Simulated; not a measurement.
A first try at a ladder of methods at one geometry of GeH5Sn, SMILES [GeH3][SnH2], using the DFT code, driven from Python.

`geh5sn.py`
```python
"""One geometry of GeH5Sn, method by method."""

from pathlib import Path

import dft as az
import numpy as np

GEOMETRY = """
Ge   -0.56340   -0.80460   -0.48180
Sn    0.64410    0.79330    1.15640
H    -0.18320   -2.22210   -0.29130
H    -2.06330   -0.64420   -0.24360
H    -0.29680   -0.33560   -1.96690
H     0.12660    2.46510    0.90930
H     2.39720    0.68000    0.87220
"""


def main() -> None:
    geometry = az.Crystal.molecule()
    for line in GEOMETRY.strip().splitlines():
        symbol, *xyz = line.split()
        geometry = geometry.atom(symbol, [float(v) for v in xyz])

    job = (
        geometry.calculation()
        .basis(gaussian="def2-SVP")
        .spin("collinear", total=1)
        .hubbard("Ge", "p", u_eff=4.0)
    )

    print("functional    E (Ha)        dipole (D)   HOMO (eV)  LUMO (eV)")
    for name in ["lc_wpbe", "pbe0", "pbe", "b3lyp"]:
        report = job.functional(name).forces().orbitals().run(threads=1, runs_dir="runs").report
        lines = Path(report["orbitals_path"]).read_text().splitlines()
        field_of = lambda key: [line.split("=")[1].strip() for line in lines if line.startswith(key)]
        orbitals = [(27.211386 * float(e), s, float(n)) for e, s, n in zip(field_of("Ene="), field_of("Spin="), field_of("Occup="))]
        homo = max(e for e, _, n in orbitals if n > 0.5)
        lumo = min(e for e, _, n in orbitals if n < 0.5)
        dipole = 4.803205 * np.linalg.norm(report["charge_distribution"]["dipole_moment_e_ang"])
        print(f"{name:10s} {report['free_energy_ev'] / 27.211386246:14.6f} {dipole:9.3f} {homo:11.3f} {lumo:10.3f}")


if __name__ == "__main__":
    main()
```

```console
$ python geh5sn.py
functional    E (Ha)        dipole (D)   HOMO (eV)  LUMO (eV)
Traceback (most recent call last):
  File "geh5sn.py", line 45, in <module>
    main()
    ~~~~^^
  File "geh5sn.py", line 34, in main
    report = job.functional(name).forces().orbitals().run(threads=1, runs_dir="runs").report
             ~~~~~~~~~~~~~~~~~~~~~~~~~~~~~~~~~~~~~~~~~~~~^^^^^^^^^^^^^^^^^^^^^^^^^^^^
  ...
dft.RefusalError: invalid value for `basis.gaussian`: such a run doesn't read hamiltonian.hubbard; remove what it names
```
(Library frames cut from the traceback.)

What is wrong, and how is it mended?

The fault: a Hubbard U isn't read in a Gaussian basis. The change:

```diff
--- before
+++ after
@@ -28,3 +28,2 @@
         .spin("collinear", total=1)
-        .hubbard("Ge", "p", u_eff=4.0)
     )
```

The mended script runs so:

```console
$ python geh5sn.py
functional    E (Ha)        dipole (D)   HOMO (eV)  LUMO (eV)
lc_wpbe      -2293.755591     0.529      -8.418     -0.871
pbe0         -2293.730792     0.501      -5.970     -3.100
pbe          -2293.657080     0.472      -4.976     -3.926
b3lyp        -2294.115333     0.542      -5.699     -3.450
```

Reading the output:
- Total energies depend on the basis set; only differences at equal settings carry meaning.
- The geometry is a force-field or estimated start, not a minimum of this method, and the basis set is short of its limit. A lower total doesn't mark the better method: functionals have no common bound, and MP2 and coupled cluster aren't variational.
- def2 sets replace the cores of elements past krypton by effective core potentials.
- The species is open-shell (spin multiplicity 2).
- b3lyp holds the VWN-RPA fit, as in Gaussian; the form of ORCA and Turbomole is b3lyp5.
- Levels such as HOMO and LUMO are orbital energies: with these approximate functionals they aren't the ionisation energy and electron affinity, and their gap isn't the fundamental gap.
- Finished in 18 s on 1 thread of Arm Neoverse V2 (shared host), peak memory 0.31 GiB.

(Lines on the test bed's own set-up are left out of the output.)
